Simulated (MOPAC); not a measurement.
# GeSiH5S− (SMILES [SiH3][S][GeH2-]): levels of theory compared

Aim: a comparison of 5 runs (AM1, MNDO, PM6, PM6-D3H4, PM7) of GeSiH5S−. 

Program for the calculation: MOPAC 23.2.5.

## 1. Starting point

GeSiH5S−: 8 atoms, total charge -1, spin state singlet. As SMILES, `[SiH3][S][GeH2-]`. Geometry: a GFN2-xTB relaxation, a rough one for these elements and not checked as a minimum. This is one conformer, not always the lowest.

Bond lengths: Si1–S2 2.070 Å, S2–Ge3 2.436 Å, Si1–H4 1.473 Å, Si1–H5 1.468 Å, Si1–H6 1.468 Å, Ge3–H7 1.681 Å, Ge3–H8 1.659 Å. Angles: Si1–S2–Ge3 96.0°, S2–Si1–H4 113.3°, S2–Si1–H5 115.4°, S2–Si1–H6 107.2°, S2–Ge3–H7 92.4°, S2–Ge3–H8 90.3°, H4–Si1–H5 106.1°, H4–Si1–H6 107.1°, H5–Si1–H6 107.4°, H7–Ge3–H8 87.1°.

## 2. Energy and forces at AM1 (run 1)

mol.mop

```
AM1 1SCF BONDS GRADIENTS DISP CHARGE=-1 SINGLET THREADS=1 AUX(PRECISION=6)
GeH5SSi charge -1

Si -0.612830 1 1.259890 1 -0.171740 1
S -0.757460 1 -0.387990 1 1.071940 1
Ge 0.487470 1 -1.905950 1 -0.370710 1
H -1.142150 1 1.016930 1 -1.524630 1
H 0.742470 1 1.792540 1 -0.355040 1
H -1.425740 1 2.326220 1 0.425400 1
H 1.954300 1 -1.179060 1 0.011810 1
H 0.753930 1 -2.922580 1 0.912960 1
```

Run with:

```sh
$ mopac mol.mop
```

mol.out:

```text
MOPAC v23.2.5
AM1 CALCULATION RESULTS
[...]
           Empirical Formula: H5 Si S Ge  =     8 atoms
      MOLECULAR POINT GROUP   :   C1
[...]
     SCF FIELD WAS ACHIEVED
[...]
                              SUM =         -3.91890 KCAL/MOL = FINAL HEAT OF FORMATION
          TOTAL ENERGY            =       -429.35197 EV
          ELECTRONIC ENERGY       =      -1157.77260 EV
          CORE-CORE REPULSION     =        728.42063 EV
          COSMO AREA              =        139.76 SQUARE ANGSTROMS
          COSMO VOLUME            =        138.32 CUBIC ANGSTROMS
          GRADIENT NORM           =        107.67511          =       38.06890 PER ATOM
          IONIZATION POTENTIAL    =          2.935761 EV
          HOMO LUMO ENERGIES (EV) =         -2.936  3.412
          NO. OF FILLED LEVELS    =         10
          MOLECULAR WEIGHT        =        137.7750         POINT GROUP:  C1
[...]
                             CARTESIAN COORDINATES
   1   Si       -0.612830000     1.259890000    -0.171740000
   2    S       -0.757460000    -0.387990000     1.071940000
   3   Ge        0.487470000    -1.905950000    -0.370710000
   4    H       -1.142150000     1.016930000    -1.524630000
   5    H        0.742470000     1.792540000    -0.355040000
   6    H       -1.425740000     2.326220000     0.425400000
   7    H        1.954300000    -1.179060000     0.011810000
   8    H        0.753930000    -2.922580000     0.912960000
           Empirical Formula: H5 Si S Ge  =     8 atoms
      MOLECULAR POINT GROUP   :   C1
[...]
              NET ATOMIC CHARGES AND DIPOLE CONTRIBUTIONS
  ATOM NO.   TYPE          CHARGE      No. of ELECS.   s-Pop       p-Pop
    1         Si           0.724856        3.2751     0.83023     2.44491
    2          S          -0.632693        6.6327     1.94547     4.68723
    3         Ge          -0.381481        4.3815     1.03723     3.34425
    4          H          -0.185385        1.1854     1.18539
    5          H          -0.204539        1.2045     1.20454
    6          H          -0.212109        1.2121     1.21211
    7          H          -0.062751        1.0628     1.06275
    8          H          -0.045897        1.0459     1.04590
 DIPOLE           X         Y         Z       TOTAL
 POINT-CHG.     0.078     1.034    -2.035     2.284
 HYBRID         0.365     1.435     2.294     2.730
 SUM            0.443     2.469     0.259     2.522
[...]
 * JOB ENDED NORMALLY *
[...]
```

It took 0.04 s on 1 thread of Arm Neoverse N1, shared host.

## 3. Energy and forces at MNDO (run 2)

job.mop

```
DISP BONDS GRADIENTS 1SCF CHARGE=-1 MNDO AUX(PRECISION=6) T=10M THREADS=1
gradient of GeH5SSi

Si -0.612830 1 1.259890 1 -0.171740 1
S -0.757460 1 -0.387990 1 1.071940 1
Ge 0.487470 1 -1.905950 1 -0.370710 1
H -1.142150 1 1.016930 1 -1.524630 1
H 0.742470 1 1.792540 1 -0.355040 1
H -1.425740 1 2.326220 1 0.425400 1
H 1.954300 1 -1.179060 1 0.011810 1
H 0.753930 1 -2.922580 1 0.912960 1
```

Run with:

```sh
$ mopac job.mop
```

job.out:

```text
MOPAC v23.2.5
MNDO CALCULATION RESULTS
[...]
           Empirical Formula: H5 Si S Ge  =     8 atoms
      MOLECULAR POINT GROUP   :   C1
[...]
     SCF FIELD WAS ACHIEVED
[...]
                              SUM =         23.70037 KCAL/MOL = FINAL HEAT OF FORMATION
          TOTAL ENERGY            =       -466.36187 EV
          ELECTRONIC ENERGY       =      -1197.67801 EV
          CORE-CORE REPULSION     =        731.31614 EV
          COSMO AREA              =        139.76 SQUARE ANGSTROMS
          COSMO VOLUME            =        138.32 CUBIC ANGSTROMS
          GRADIENT NORM           =        136.61979          =       48.30239 PER ATOM
          IONIZATION POTENTIAL    =          2.279369 EV
          HOMO LUMO ENERGIES (EV) =         -2.279  5.696
          NO. OF FILLED LEVELS    =         10
          MOLECULAR WEIGHT        =        137.7750         POINT GROUP:  C1
[...]
                             CARTESIAN COORDINATES
   1   Si       -0.612830000     1.259890000    -0.171740000
   2    S       -0.757460000    -0.387990000     1.071940000
   3   Ge        0.487470000    -1.905950000    -0.370710000
   4    H       -1.142150000     1.016930000    -1.524630000
   5    H        0.742470000     1.792540000    -0.355040000
   6    H       -1.425740000     2.326220000     0.425400000
   7    H        1.954300000    -1.179060000     0.011810000
   8    H        0.753930000    -2.922580000     0.912960000
           Empirical Formula: H5 Si S Ge  =     8 atoms
      MOLECULAR POINT GROUP   :   C1
[...]
              NET ATOMIC CHARGES AND DIPOLE CONTRIBUTIONS
  ATOM NO.   TYPE          CHARGE      No. of ELECS.   s-Pop       p-Pop
    1         Si           1.371901        2.6281     1.07381     1.55429
    2          S          -0.899292        6.8993     1.89492     5.00438
    3         Ge           0.711095        3.2889     1.52284     1.76607
    4          H          -0.390018        1.3900     1.39002
    5          H          -0.383740        1.3837     1.38374
    6          H          -0.395698        1.3957     1.39570
    7          H          -0.519339        1.5193     1.51934
    8          H          -0.494910        1.4949     1.49491
 DIPOLE           X         Y         Z       TOTAL
 POINT-CHG.    -2.470    -0.261    -6.453     6.914
 HYBRID         1.830     1.443     2.964     3.771
 SUM           -0.639     1.182    -3.488     3.738
[...]
 * JOB ENDED NORMALLY *
[...]
```

Wall time 0.04 s (1 thread of Arm Neoverse N1, shared host).

Runs 3 to 4 aren't shown in full; the table further down has their settings and results.

## 4. Energy and forces at PM7 (run 5)

input.mop

```
PM7 CHARGE=-1 GRADIENTS DISP 1SCF BONDS AUX(PRECISION=6) T=10M THREADS=1
GeH5SSi

Si    -0.612830 +1     1.259890 +1    -0.171740 +1
S     -0.757460 +1    -0.387990 +1     1.071940 +1
Ge     0.487470 +1    -1.905950 +1    -0.370710 +1
H     -1.142150 +1     1.016930 +1    -1.524630 +1
H      0.742470 +1     1.792540 +1    -0.355040 +1
H     -1.425740 +1     2.326220 +1     0.425400 +1
H      1.954300 +1    -1.179060 +1     0.011810 +1
H      0.753930 +1    -2.922580 +1     0.912960 +1
```

Run with:

```sh
$ mopac input.mop
```

input.out:

```text
MOPAC v23.2.5
PM7 CALCULATION RESULTS
[...]
           Empirical Formula: H5 Si S Ge  =     8 atoms
      MOLECULAR POINT GROUP   :   C1
[...]
     SCF FIELD WAS ACHIEVED
[...]
                              SUM =         -4.94492 KCAL/MOL = FINAL HEAT OF FORMATION
          TOTAL ENERGY            =       -434.05965 EV
          ELECTRONIC ENERGY       =      -1119.90749 EV
          CORE-CORE REPULSION     =        685.84784 EV
          COSMO AREA              =        139.76 SQUARE ANGSTROMS
          COSMO VOLUME            =        138.32 CUBIC ANGSTROMS
          GRADIENT NORM           =        149.41276          =       52.82539 PER ATOM
          IONIZATION POTENTIAL    =          3.423377 EV
          HOMO LUMO ENERGIES (EV) =         -3.423  3.263
          NO. OF FILLED LEVELS    =         10
          MOLECULAR WEIGHT        =        137.7750         POINT GROUP:  C1
[...]
                             CARTESIAN COORDINATES
   1   Si       -0.612830000     1.259890000    -0.171740000
   2    S       -0.757460000    -0.387990000     1.071940000
   3   Ge        0.487470000    -1.905950000    -0.370710000
   4    H       -1.142150000     1.016930000    -1.524630000
   5    H        0.742470000     1.792540000    -0.355040000
   6    H       -1.425740000     2.326220000     0.425400000
   7    H        1.954300000    -1.179060000     0.011810000
   8    H        0.753930000    -2.922580000     0.912960000
           Empirical Formula: H5 Si S Ge  =     8 atoms
      MOLECULAR POINT GROUP   :   C1
[...]
              NET ATOMIC CHARGES AND DIPOLE CONTRIBUTIONS
  ATOM NO.   TYPE          CHARGE      No. of ELECS.   s-Pop       p-Pop       d-Pop
    1         Si           0.015098        3.9849     0.88656     2.95851     0.13983
    2          S          -0.607895        6.6079     1.90930     4.64620     0.05240
    3         Ge          -0.554587        4.5546     1.23117     3.32342
    4          H           0.036297        0.9637     0.96370
    5          H           0.024231        0.9758     0.97577
    6          H           0.030749        0.9693     0.96925
    7          H           0.023635        0.9764     0.97637
    8          H           0.032471        0.9675     0.96753
 DIPOLE           X         Y         Z       TOTAL
 POINT-CHG.     0.703     2.454    -2.182     3.358
 HYBRID         0.220    -0.018     2.401     2.411
 SUM            0.922     2.436     0.218     2.614
[...]
 * JOB ENDED NORMALLY *
[...]
```

Run time: 0.04 s. Hardware: 1 thread of Arm Neoverse N1, shared host.

## 5. Overview of the runs

```
run     level  heat of formation (kcal/mol)  HOMO energy (eV)  LUMO energy (eV)  HOMO–LUMO gap (eV)  wall time
  1       AM1                         -3.92             -2.94              3.41                6.35     0.04 s
  2      MNDO                         23.70             -2.28              5.70                7.97     0.04 s
  3       PM6                        125.39             -3.54              3.33                6.87     0.04 s
  4  PM6-D3H4                        125.60             -3.54              3.33                6.87     0.04 s
  5       PM7                         -4.94             -3.42              3.26                6.69     0.04 s
```

## 6. Results

```
                                        quantity          value
                             run 5: total energy   -15.95140 Eh
                              run 5: HOMO energy       -3.42 eV
                              run 5: LUMO energy        3.26 eV
                            run 5: HOMO–LUMO gap        6.69 eV
                        run 5: dispersion energy   -0.38 kJ/mol
run 5: heat of formation at this unrelaxed shape  -4.9 kcal/mol
                 run 5: largest force on an atom     5.207 eV/Å
```

In words: The HOMO–LUMO gap runs from 6.35 eV (AM1) to 7.97 eV (MNDO). The empty levels of an anion lie above zero and hang on the basis. All runs together took 0.2 s, the longest 0.04 s.
